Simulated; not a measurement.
# Zr3O: one candidate structure, part 4 of 4

Where does Zr3O go from the start given, Ni3Sn (D0_19) type (P6_3/mmc, No. 194)?

DFT PBE, scalar-relativistic, plane waves, PAW. The steps go on from the part before.

**6. Relaxation repeated**

input.yaml

```yaml
crystal:
  lattice:
    - [5.7339045448, 0.0, 0.0]
    - [-2.8669522724, 4.9657069986, 0.0]
    - [0.0, 0.0, 5.1576038224]
  atoms:
    - { symbol: Zr, position: [0.8332711219, 0.6665422439, 0.25] }
    - { symbol: Zr, position: [0.1667288781, 0.8332711219, 0.75] }
    - { symbol: Zr, position: [0.3334577561, 0.1667288781, 0.25] }
    - { symbol: Zr, position: [0.1667288781, 0.3334577561, 0.75] }
    - { symbol: Zr, position: [0.8332711219, 0.1667288781, 0.25] }
    - { symbol: Zr, position: [0.6665422439, 0.8332711219, 0.75] }
    - { symbol: O, position: [0.3333333333, 0.6666666667, 0.25] }
    - { symbol: O, position: [0.6666666667, 0.3333333333, 0.75] }
basis:
  ecutwfc: 420
kpoints:
  mp_grid: { grid: [12, 12, 8] }
hamiltonian:
  xc: pbe
scf:
  occupations: { method: gaussian, width: 0.1 }
output:
  forces: true
  stress: true
  eigenvalues: true
relax:
  adjacent_minimum: "off"
  f_tol: 0.01
  max_steps: 80
  cell: { stress_tol: 0.05 }
```

On the command line:

```bash
> dft run input.yaml --threads 1 --pin off --max-ram 2560MiB --backend cpu --events-out ev --progress --plain --runs-dir out
```

What it wrote:

```text
Warning: RAYON_NUM_THREADS=1 ignored (pool sized by the plan → 1); use --threads N
Engine: dft, aarch64-unknown-linux-gnu
Pseudopotentials: kind: paw
Pseudopotential: Zr, paw, valence charge 12, recommended cutoff 420 eV (normal), Zr.paw
Pseudopotential: O, paw, valence charge 6, recommended cutoff 420 eV (normal), O.paw
Functional definition: PBE
  parameter kappa = 0.804
  parameter beta = 0.06672455060314922
  exchange = pbe_x(kappa = kappa, mu = beta*pi^2/3)
  correlation = pbe_c(beta = beta)
Crystal: 8 atoms, lattice volume = 146.852 Å³
Basis set: ecut = 420 eV, 2873 PW (Γ), exchange–correlation on 80×80×72 points (8 copies of the dense FFT grid, shifted against one another)
Bands: 51, of which v1, the nominal top of the filled ones, is band 42 counted from 1 (41 counted from 0)
Symmetry: 24 space group operations
Space group: P63/mmc (ITA 194), of the structure as read, at distance tolerance 5.3e-5 Å
k-points: 95 of 1152
Non-local potential: Zr, projectors of the file, l = 0: 3, l = 1: 2, l = 2: 2, l = 3: 2
Non-local potential: O, projectors of the file, l = 0: 2, l = 1: 2, l = 2: 1
PAW form: soft (Blöchl's): semilocal exchange-correlation on the pseudo side does not see the compensation charge
PAW one-centre angular grid: Zr, 590 points (default); XC on 64 Gauss nodes
PAW one-centre angular grid: O, 110 points (default); XC on 64 Gauss nodes
Initial density: superposition of atomic densities (neutral atoms: chi_scale 0, normalization atom), corrected by the library's trained network
Initial wavefunctions: pseudopotential atomic-orbital guess
Functional: x = pbe(κ = 0.804, μ = 0.2195149727645171), c = pbe(β = 0.06672455060314922)
SCF iter   1: F=—  HF=-26231.944758 eV  |F-HF|=—  |Δ(HF+E_count)|=         —  Δρ=6.70e-3  dr2=7.92e-2  ethr=1.77e-3  ⟨swp⟩=5.7  Hψ=18940  notcnv=0
preconditioner: auto → Kerker (q_TF=auto, 2.486 Å⁻¹)  [metal: Δε(μ)=0.006 eV  Ē_g=5.331 eV  σ=0.100 eV  W_gap=0.03  n_scr=28 (ndim 8)  ℏωp=18.4 eV  f_vac=0.000  D(μ)=11.11/eV (n_scr^D=132)]
SCF iter   2: F=—  HF=-26231.938449 eV  |F-HF|=—  |Δ(HF+E_count)|=   6.31e-3  Δρ=3.96e-3  dr2=2.59e-2  ethr=9.43e-5  ⟨swp⟩=1.1  Hψ=5612  notcnv=0  defer=1
SCF iter   3: F=—  HF=-26231.935434 eV  |F-HF|=—  |Δ(HF+E_count)|=   3.02e-3  Δρ=8.60e-4  dr2=2.36e-3  ethr=3.08e-5  ⟨swp⟩=2.3  Hψ=6645  notcnv=0  defer=1
SCF iter   4: F=—  HF=-26231.935214 eV  |F-HF|=—  |Δ(HF+E_count)|=   2.20e-4  Δρ=2.81e-4  dr2=1.35e-4  ethr=2.81e-6  ⟨swp⟩=2.0  Hψ=5898  notcnv=0  defer=1
SCF iter   5: F=—  HF=-26231.935211 eV  |F-HF|=—  |Δ(HF+E_count)|=   2.72e-6  Δρ=5.99e-5  dr2=3.22e-6  ethr=1.60e-7  ⟨swp⟩=2.0  Hψ=6431  notcnv=0  defer=1
SCF iter   6: F=—  HF=-26231.935156 eV  |F-HF|=—  |Δ(HF+E_count)|=   5.53e-5  Δρ=9.82e-6  dr2=1.51e-7  ethr=3.84e-9  ⟨swp⟩=2.1  Hψ=8542  notcnv=0  defer=1
SCF iter   7: F=-26231.935156 eV  HF=-26231.935156 eV  |F-HF|=1.24e-9  |Δ(HF+E_count)|=   8.76e-9  Δρ=2.17e-6  dr2=6.69e-9  ethr=1.19e-10  ⟨swp⟩=10.1  Hψ=16675  notcnv=0
SCF 1 converged in 7 iterations: F = -26231.935156 eV  dr2 = 6.69e-9
relax step   1: F+E_penalty+E_count = -26231.93515555 eV  Δ(F+E_penalty+E_count) = +0.000e0 eV  max|allowed force component| = 1.340e-2 eV/Å  Δτ_max = 0.0000 Å  P = +0.028 GPa  Ω = 146.852 Å³  (7 SCF iters, dr2 threshold 1.00e-7 eV, accepted)
Crystal: 8 atoms, lattice volume = 147.032 Å³
Initial density: handed on by an earlier stage of this run
Initial wavefunctions: those handed on with the density
iter 1 solved again at ethr=1.27e-6 eV; its pass at ethr=3.10e-3 eV (dr2=1.07e-3 eV) is discarded
SCF iter   1: F=—  HF=-26231.935112 eV  |F-HF|=—  |Δ(HF+E_count)|=         —  Δρ=5.81e-4  dr2=1.05e-3  ethr=1.27e-6  ⟨swp⟩=1.3  Hψ=16280  notcnv=0
preconditioner: auto → Kerker (q_TF=auto, 2.485 Å⁻¹)  [metal: Δε(μ)=0.002 eV  Ē_g=5.292 eV  σ=0.100 eV  W_gap=0.01  n_scr=28 (ndim 8)  ℏωp=18.4 eV  f_vac=0.000  D(μ)=10.94/eV (n_scr^D=132)]
SCF iter   2: F=—  HF=-26231.934955 eV  |F-HF|=—  |Δ(HF+E_count)|=   1.57e-4  Δρ=2.68e-4  dr2=2.77e-4  ethr=1.25e-6  ⟨swp⟩=1.2  Hψ=4930  notcnv=0
SCF iter   3: F=—  HF=-26231.934897 eV  |F-HF|=—  |Δ(HF+E_count)|=   5.78e-5  Δρ=3.41e-5  dr2=3.22e-6  ethr=3.29e-7  ⟨swp⟩=2.0  Hψ=5979  notcnv=0
SCF iter   4: F=—  HF=-26231.934841 eV  |F-HF|=—  |Δ(HF+E_count)|=   5.66e-5  Δρ=1.25e-5  dr2=2.60e-7  ethr=3.84e-9  ⟨swp⟩=2.0  Hψ=6353  notcnv=0
iter 5 did not close the SCF: its close was put off for the readings that it lacked (scf_convergence_deferred on its scf_iter line)
SCF iter   5: F=-26231.934841 eV  HF=-26231.934841 eV  |F-HF|=3.35e-10  |Δ(HF+E_count)|=   3.53e-8  Δρ=1.75e-6  dr2=3.49e-9  ethr=3.10e-10  ⟨swp⟩=2.2  Hψ=6174  notcnv=0
SCF iter   6: F=-26231.934841 eV  HF=-26231.934841 eV  |F-HF|=2.91e-11  |Δ(HF+E_count)|=  8.08e-10  Δρ=3.57e-7  dr2=1.95e-10  ethr=4.15e-12  ⟨swp⟩=2.0  Hψ=15264  notcnv=0
SCF 2 converged in 6 iterations: F = -26231.934841 eV  dr2 = 1.95e-10
relax step   2: F+E_penalty+E_count = -26231.93484071 eV  Δ(F+E_penalty+E_count) = +3.148e-4 eV  max|allowed force component| = 2.897e-2 eV/Å  Δτ_max = 0.0023 Å  P = -0.045 GPa  Ω = 147.032 Å³  energy of the carried Pulay correction = -2.184e-4 eV  (6 SCF iters, dr2 threshold 1.12e-8 eV, rejected (line search))
Crystal: 8 atoms, lattice volume = 146.918 Å³
iter 1 solved again at ethr=6.29e-7 eV; its pass at ethr=3.10e-3 eV (dr2=5.28e-4 eV) is discarded
SCF iter   1: F=—  HF=-26231.935283 eV  |F-HF|=—  |Δ(HF+E_count)|=         —  Δρ=3.99e-4  dr2=5.22e-4  ethr=6.29e-7  ⟨swp⟩=1.2  Hψ=16295  notcnv=0
preconditioner: auto → Kerker (q_TF=auto, 2.486 Å⁻¹)  [metal: Δε(μ)=0.006 eV  Ē_g=5.290 eV  σ=0.100 eV  W_gap=0.04  n_scr=28 (ndim 8)  ℏωp=18.4 eV  f_vac=0.000  D(μ)=10.91/eV (n_scr^D=132)]
SCF iter   2: F=—  HF=-26231.935204 eV  |F-HF|=—  |Δ(HF+E_count)|=   7.84e-5  Δρ=1.88e-4  dr2=1.42e-4  ethr=6.22e-7  ⟨swp⟩=1.3  Hψ=4924  notcnv=0
SCF iter   3: F=—  HF=-26231.935175 eV  |F-HF|=—  |Δ(HF+E_count)|=   2.96e-5  Δρ=2.28e-5  dr2=1.30e-6  ethr=1.69e-7  ⟨swp⟩=2.0  Hψ=5977  notcnv=0
SCF iter   4: F=—  HF=-26231.935118 eV  |F-HF|=—  |Δ(HF+E_count)|=   5.64e-5  Δρ=8.54e-6  dr2=1.23e-7  ethr=1.55e-9  ⟨swp⟩=2.0  Hψ=6333  notcnv=0
SCF iter   5: F=—  HF=-26231.935118 eV  |F-HF|=—  |Δ(HF+E_count)|=   1.91e-8  Δρ=1.28e-6  dr2=2.04e-9  ethr=1.46e-10  ⟨swp⟩=2.2  Hψ=6323  notcnv=0
SCF iter   6: F=—  HF=-26231.935118 eV  |F-HF|=—  |Δ(HF+E_count)|=  2.36e-10  Δρ=2.51e-7  dr2=8.56e-11  ethr=2.43e-12  ⟨swp⟩=2.2  Hψ=7157  notcnv=0
SCF iter   7: F=-26231.935118 eV  HF=-26231.935118 eV  |F-HF|=3.64e-12  |Δ(HF+E_count)|=  2.18e-11  Δρ=5.37e-8  dr2=4.15e-12  ethr=1.00e-12  ⟨swp⟩=4.0  Hψ=13755  notcnv=0
SCF 3 converged in 7 iterations: F = -26231.935118 eV  dr2 = 4.15e-12
relax step   3: F+E_penalty+E_count = -26231.93511836 eV  Δ(F+E_penalty+E_count) = +3.719e-5 eV  max|allowed force component| = 1.228e-3 eV/Å  Δτ_max = 0.0007 Å  P = -0.000 GPa  Ω = 146.918 Å³  energy of the carried Pulay correction = -7.997e-5 eV  (7 SCF iters, accepted)
Initial wavefunctions: pseudopotential atomic-orbital guess (no wavefunctions were taken with the density)
iter 1 solved again at ethr=1.40e-7 eV; its pass at ethr=3.10e-3 eV (dr2=1.17e-4 eV) is discarded
SCF iter   1: F=—  HF=-26231.935253 eV  |F-HF|=—  |Δ(HF+E_count)|=         —  Δρ=1.80e-5  dr2=1.19e-8  ethr=1.40e-7  ⟨swp⟩=3.4  Hψ=33218  notcnv=0
eigensolver tolerance schedule: the retry pair's looser diagonalisation over-reported the residual by 9890.37 of it (diagonalisation noise at 0.80 of the residual, at the tolerance the schedule requests for it); recorded, not acted on — ethr = c·dr2/N_el stays at c = 1.0e-1
preconditioner: auto → Kerker (q_TF=auto, 2.486 Å⁻¹)  [metal: Δε(μ)=0.003 eV  Ē_g=5.292 eV  σ=0.100 eV  W_gap=0.01  n_scr=28 (ndim 8)  ℏωp=18.4 eV  f_vac=0.000  D(μ)=10.93/eV (n_scr^D=132)]
SCF iter   2: F=—  HF=-26231.935199 eV  |F-HF|=—  |Δ(HF+E_count)|=   5.41e-5  Δρ=9.14e-6  dr2=2.95e-9  ethr=1.41e-11  ⟨swp⟩=2.7  Hψ=9369  notcnv=0
SCF iter   3: F=—  HF=-26231.935200 eV  |F-HF|=—  |Δ(HF+E_count)|=   4.99e-7  Δρ=1.17e-6  dr2=1.28e-10  ethr=3.51e-12  ⟨swp⟩=2.0  Hψ=5474  notcnv=0
iter 4 did not close the SCF: its close was put off for the readings that it lacked (scf_convergence_deferred on its scf_iter line)
SCF iter   4: F=-26231.935200 eV  HF=-26231.935200 eV  |F-HF|=3.64e-12  |Δ(HF+E_count)|=   7.83e-9  Δρ=9.91e-8  dr2=6.31e-12  ethr=1.00e-12  ⟨swp⟩=1.0  Hψ=4845  notcnv=0
iter 5 did not close the SCF: its close was put off for the readings that it lacked (scf_convergence_deferred on its scf_iter line)
SCF iter   5: F=-26231.935200 eV  HF=-26231.935200 eV  |F-HF|=7.28e-12  |Δ(HF+E_count)|=  7.28e-12  Δρ=3.26e-8  dr2=7.18e-13  ethr=1.00e-12  ⟨swp⟩=1.0  Hψ=4845  notcnv=0
iter 6 did not close the SCF: its close was put off for the readings that it lacked (scf_convergence_deferred on its scf_iter line)
SCF iter   6: F=-26231.935200 eV  HF=-26231.935200 eV  |F-HF|=1.46e-11  |Δ(HF+E_count)|=  7.28e-12  Δρ=5.47e-9  dr2=2.20e-14  ethr=1.00e-12  ⟨swp⟩=1.0  Hψ=4845  notcnv=0
iter 7 did not close the SCF: its close was put off for the readings that it lacked (scf_convergence_deferred on its scf_iter line)
SCF iter   7: F=-26231.935200 eV  HF=-26231.935200 eV  |F-HF|=7.28e-12  |Δ(HF+E_count)|=    0.00e0  Δρ=1.05e-9  dr2=1.18e-15  ethr=1.00e-12  ⟨swp⟩=1.0  Hψ=4845  notcnv=0
SCF iter   8: F=-26231.935200 eV  HF=-26231.935200 eV  |F-HF|=1.09e-11  |Δ(HF+E_count)|=  1.09e-11  Δρ=1.34e-10  dr2=2.77e-17  ethr=1.00e-12  ⟨swp⟩=2.1  Hψ=11012  notcnv=0
SCF 4 converged in 8 iterations: F = -26231.935200 eV  dr2 = 2.77e-17
relax step   4: F+E_penalty+E_count = -26231.93519960 eV  Δ(F+E_penalty+E_count) = -8.124e-5 eV  max|allowed force component| = 1.231e-3 eV/Å  Δτ_max = 0.0000 Å  P = +0.001 GPa  Ω = 146.918 Å³  stress off target by 2.79e-2 GPa  SCF on the basis re-selected at this cell (its energy is not comparable with the rows above)  (8 SCF iters)
basis re-selected at this cell: Δ(F+E_penalty+E_count) = -8.124e-5 eV, ΔP = +0.001 GPa vs the last step (what re-selecting the basis moved, of the pressure what is left beyond the Pulay correction that the steps carried, after the strain that the cell walked since its last selection, with what the two solves' SCF thresholds leave and, on support functions, any second-order correction that the steps lacked; it is no measure of the basis error at this ecutwfc). This SCF's stress stands 2.79e-2 GPa from its target on what of the cell is left free (relax.cell.stress_tol is 5.00e-2 GPa) and its largest allowed force component is 1.23e-3 eV/Å (relax.f_tol is 1.00e-2 eV/Å): within both
SCF converged after 8 iterations
Free energy (F): -26231.935200 eV
Harris-Foulkes:  -26231.935200 eV  (|F-HF|=1.09e-11)
Internal energy: -26231.880551 eV  (E = F + TS)
E sigma→0 (E₀):  -26231.907875 eV
Entropy (-TS):   -0.054649 eV (-6.831 meV/atom)
Fermi energy:    14.067551 eV
--- Per-component energies (eV) ---
  E_band       = -498.712841
  E_kinetic    = 2351.474399
  E_local      = -4179.732083  (includes V_loc(G=0)·N_el)
  E_nonlocal   = 589.264468
  E_hartree    = 1314.851437
  E_xc         = -1117.675741
  E_vxc        = -1334.511465  (∫ρ·V_xc dr)
  E_paw        = -18041.011903  (= ΣΔE_a)
  E_vpaw       = -554.915660  (= ΣTr[D̂ρ^β])
  E_aug_tail   = 0.004626  (compensation charges beyond the density's cutoff)
  E_ewald      = -7149.055753
  E_smearing   = -0.054649  (= −TS)
  E_closure    = 0.000000  (closes the sum)
  Σ components = -26231.935200   (vs F -26231.935200, Δ=0.00e0)
--- Forces (eV/Å), atoms counted from 1 ---
  atom   1  Zr    -0.00000000     0.00123101     0.00000000
  atom   2  Zr    -0.00106608     0.00061550     0.00000000
  atom   3  Zr    -0.00106608    -0.00061550     0.00000000
  atom   4  Zr    -0.00000000    -0.00123101     0.00000000
  atom   5  Zr     0.00106608    -0.00061550     0.00000000
  atom   6  Zr     0.00106608     0.00061550     0.00000000
  atom   7  O     -0.00000000    -0.00000000     0.00000000
  atom   8  O      0.00000000     0.00000000     0.00000000
  max |Σ_I F_I| component: 1.03e-17 eV/Å
--- Stress (GPa, compression-positive) ---
       -0.012827       0.000000      -0.000000
        0.000000      -0.012827      -0.000000
       -0.000000      -0.000000       0.027881
  P = ⅓ Tr σ = 0.0007 GPa (0.007 kbar)
--- Band table (eV; the first three rows and the last of 95) ---
  k-point 0: bands = ["-34.5590", "-34.3975", "-34.2677", "-34.2677", "-34.1909", "-34.1909", "-13.5604", "-13.3357", "-13.0902", "-12.9606", "-12.9606", "-12.8793", "-12.8793", "-12.5699", "-12.5699", "-12.1852", "-12.0853", "-12.0853", "-12.0411", "-11.9223", "-11.7217", "-11.7217", "-11.7189", "-11.7189", "-3.8020", "-3.7471", "9.6074", "9.9360", "10.1162", "10.1162", "10.3051", "10.3051", "10.3536", "11.4726", "11.9844", "12.0424", "12.3198", "12.3198", "12.8559", "12.8559", "12.9914", "12.9914", "13.6915", "14.8901", "14.8901", "15.1281", "15.6312", "15.8830", "15.8830", "15.9590", "17.3325"]
  k-point 1: bands = ["-34.5530", "-34.4038", "-34.2648", "-34.2648", "-34.1938", "-34.1938", "-13.5552", "-13.3606", "-13.0361", "-12.9854", "-12.9854", "-12.8978", "-12.8978", "-12.5217", "-12.5217", "-12.1755", "-12.0870", "-12.0870", "-12.0803", "-11.9325", "-11.7214", "-11.7214", "-11.7195", "-11.7195", "-3.7966", "-3.7475", "9.6625", "9.6829", "10.1246", "10.1246", "10.3341", "10.3341", "10.7406", "11.2720", "12.0841", "12.1066", "12.3657", "12.3657", "12.4246", "12.4246", "13.3813", "13.3813", "13.8254", "14.5763", "14.5763", "14.6684", "15.7500", "16.0468", "16.0468", "16.1040", "17.4945"]
  k-point 2: bands = ["-34.5357", "-34.4215", "-34.2565", "-34.2565", "-34.2022", "-34.2022", "-13.5399", "-13.4055", "-13.0266", "-13.0266", "-12.9441", "-12.9441", "-12.9069", "-12.4148", "-12.4148", "-12.1910", "-12.1476", "-12.0985", "-12.0985", "-11.9617", "-11.7214", "-11.7214", "-11.7211", "-11.7211", "-3.7836", "-3.7489", "9.4274", "9.8224", "10.1550", "10.1550", "10.3889", "10.3889", "10.9878", "11.2287", "12.0887", "12.0887", "12.1968", "12.4267", "12.4818", "12.4818", "13.5800", "13.5800", "13.8417", "13.9346", "13.9346", "14.0436", "16.1012", "16.1598", "16.5803", "16.5803", "17.2369"]
  k-point 94: bands = ["-34.3573", "-34.3573", "-34.3546", "-34.3546", "-34.2298", "-34.2298", "-12.9358", "-12.9358", "-12.9076", "-12.9076", "-12.8954", "-12.8954", "-12.4672", "-12.4672", "-12.4467", "-12.4467", "-12.2788", "-12.2788", "-12.2279", "-12.2279", "-12.0702", "-12.0702", "-11.9125", "-11.9125", "-3.6838", "-3.6838", "9.3022", "9.3022", "9.6597", "9.6597", "10.0881", "10.0881", "12.0019", "12.0019", "13.3419", "13.3419", "13.3613", "13.3613", "13.6670", "13.6670", "14.3267", "14.3267", "14.3718", "14.3718", "14.6909", "14.6909", "15.0508", "15.0508", "16.0636", "16.0636", "16.6079"]
--- Relaxed structure (3 steps of the walk, 2 accepted, 1 SCFs on fresh bases) ---
  F+E_penalty+E_count = -26231.93519960 eV   max|allowed force component| = 1.231e-3 eV/Å   (the final SCF, on the basis selected at the relaxed cell)
  cell:  # Å, volume = 146.9177 Å³
    - [5.733976616925649, 0.0, 0.0]
    - [-2.8669883084628247, 4.965769414963566, 0.0]
    - [0.0, 0.0, 5.15978594349795]
  atoms:
    - { symbol: Zr, position: [0.8333424004441592, 0.6666848008883185, 0.24999999999999994] }
    - { symbol: Zr, position: [0.1666575995558407, 0.8333424004441593, 0.7499999999999999] }
    - { symbol: Zr, position: [0.3333151991116813, 0.16665759955584067, 0.24999999999999994] }
    - { symbol: Zr, position: [0.16665759955584067, 0.33331519911168134, 0.7499999999999999] }
    - { symbol: Zr, position: [0.8333424004441592, 0.16665759955584067, 0.24999999999999994] }
    - { symbol: Zr, position: [0.6666848008883185, 0.8333424004441593, 0.7499999999999999] }
    - { symbol: O, position: [0.3333333333333333, 0.6666666666666667, 0.24999999999999994] }
    - { symbol: O, position: [0.6666666666666666, 0.3333333333333333, 0.7499999999999999] }
```

Run time: 2.6 min. Hardware: 1 thread of Arm Neoverse V2, shared host; peak memory 0.74 GiB.

The steps of the relaxation:

| step | energy from step 1 (eV/cell) | largest force component (eV/Å) | pressure (GPa) | volume (Å³) |
| --- | --- | --- | --- | --- |
| 1 | 0.0000 | 0.0134 | 0.03 | 146.85 |
| 2 | 0.0003 | 0.0290 | -0.05 | 147.03 |
| 3 | 0.0000 | 0.0012 | 0.00 | 146.92 |
| 4 | 0.0000 | 0.0012 | 0.00 | 146.92 |

Step 1 is the start. Step 4 repeats the geometry before it on a plane-wave basis chosen anew for that cell, so its energy need not be comparable with the rows above. Step 2 was tried and not accepted.

|  | before | after | change |
| --- | --- | --- | --- |
| a (Å) | 5.734 | 5.734 | 0.0 % |
| b (Å) | 5.734 | 5.734 | 0.0 % |
| c (Å) | 5.158 | 5.160 | 0.0 % |
| volume (Å³/atom) | 18.36 | 18.36 | 0.0 % |
| shortest distance (Å) | 2.866 | 2.867 | 0.0 % |
| space group (0.01 Å) | P6_3/mmc | P6_3/mmc | same |

The run keeps the 24 symmetry operations of the start, so it could not have lowered the symmetry.

**7. Changing settings: dr2_threshold 1.0e-05**

input.yaml

```yaml
crystal:
  lattice:
    - [5.7339766169, 0.0, 0.0]
    - [-2.8669883085, 4.965769415, 0.0]
    - [0.0, 0.0, 5.1597859435]
  atoms:
    - { symbol: Zr, position: [0.8333424004, 0.6666848009, 0.25] }
    - { symbol: Zr, position: [0.1666575996, 0.8333424004, 0.75] }
    - { symbol: Zr, position: [0.3333151991, 0.1666575996, 0.25] }
    - { symbol: Zr, position: [0.1666575996, 0.3333151991, 0.75] }
    - { symbol: Zr, position: [0.8333424004, 0.1666575996, 0.25] }
    - { symbol: Zr, position: [0.6666848009, 0.8333424004, 0.75] }
    - { symbol: O, position: [0.3333333333, 0.6666666667, 0.25] }
    - { symbol: O, position: [0.6666666667, 0.3333333333, 0.75] }
basis:
  ecutwfc: 420
kpoints:
  mp_grid: { grid: [12, 12, 8] }
hamiltonian:
  xc: pbe
scf:
  occupations: { method: gaussian, width: 0.1 }
  convergence: { dr2_threshold: 1.0e-05 }
output:
  forces: true
  eigenvalues: true
  stress: true
```

On the command line:

```bash
> dft run input.yaml --threads 1 --pin off --max-ram 2560MiB --backend cpu --events-out ev --progress --plain --runs-dir out
```

What it wrote (excerpt; [...] marks lines left out):

```text
Warning: scf.convergence.dr2_threshold = 1e-5 eV is looser than this run's default, which is 1e-7 eV or tighter. The error in the forces grows as the threshold's square root, so leave the key out unless less accurate forces are enough
Warning: output.stress: scf.convergence.dr2_threshold = 1e-5 eV is looser than the 8e-10 eV advised for a printed stress (1e-10 eV for each atom of the cell: 8). What an SCF threshold leaves in a stress goes as its square root, and in the free energy as the threshold itself, and one [...]
Warning: RAYON_NUM_THREADS=1 ignored (pool sized by the plan → 1); use --threads N
[...]
[... 1 set-up line as earlier in the session ...]
[...]
Fermi energy:    14.067555 eV
[...]
--- Forces (eV/Å), atoms counted from 1 ---
  atom   1  Zr    -0.00000000     0.00137652    -0.00000000
  atom   2  Zr    -0.00119210     0.00068826     0.00000000
  atom   3  Zr    -0.00119210    -0.00068826    -0.00000000
  atom   4  Zr     0.00000000    -0.00137652     0.00000000
  atom   5  Zr     0.00119210    -0.00068826    -0.00000000
  atom   6  Zr     0.00119210     0.00068826     0.00000000
  atom   7  O     -0.00000000    -0.00000000     0.00000000
  atom   8  O      0.00000000     0.00000000    -0.00000000
[...]
--- Stress (GPa, compression-positive) ---
       -0.012811       0.000000       0.000000
        0.000000      -0.012811       0.000000
        0.000000       0.000000       0.027874
  P = ⅓ Tr σ = 0.0008 GPa (0.008 kbar)
--- Band table (eV; the first three rows and the last of 95) ---
[...]
```

Run time: 34 s. Hardware: 1 thread of Arm Neoverse V2, shared host; peak memory 0.7 GiB.

```
    run     ending  energy change  pressure (GPa)  gap (eV)  force (eV/Å)  cycles     time
 step 6  converged              0             0.0      0.00          0.00       -  2.6 min
variant  converged   0.0 meV/atom             0.0      0.00          0.00       6     34 s
```

The changed convergence setting doesn't alter the result here (within 0.5 meV/atom).

**8. Results**

The summary covers parts 1 to 4. Changes of volume or cell count from the first structure of part 1.

Formation energies count from the elements, computed with the same settings in runs not shown here.

```
                          quantity                                                                       value
                              cell  a = 5.734 Å, b = 5.734 Å, c = 5.160 Å, α = 90.00°, β = 90.00°, γ = 120.00°
                       space group                                                          P6_3/mmc (No. 194)
                            volume                                                               18.36 Å³/atom
                   gap on the mesh                                                                none (metal)
formation energy from the elements                                                              +0.130 eV/atom
```

The space group stayed P6_3/mmc, and from the first guess the volume went from 18.13 to 18.36 Å³/atom. The formation energy of +0.13 eV/atom is positive, so the elements lie lower than this structure; another structure of the compound can lie lower.
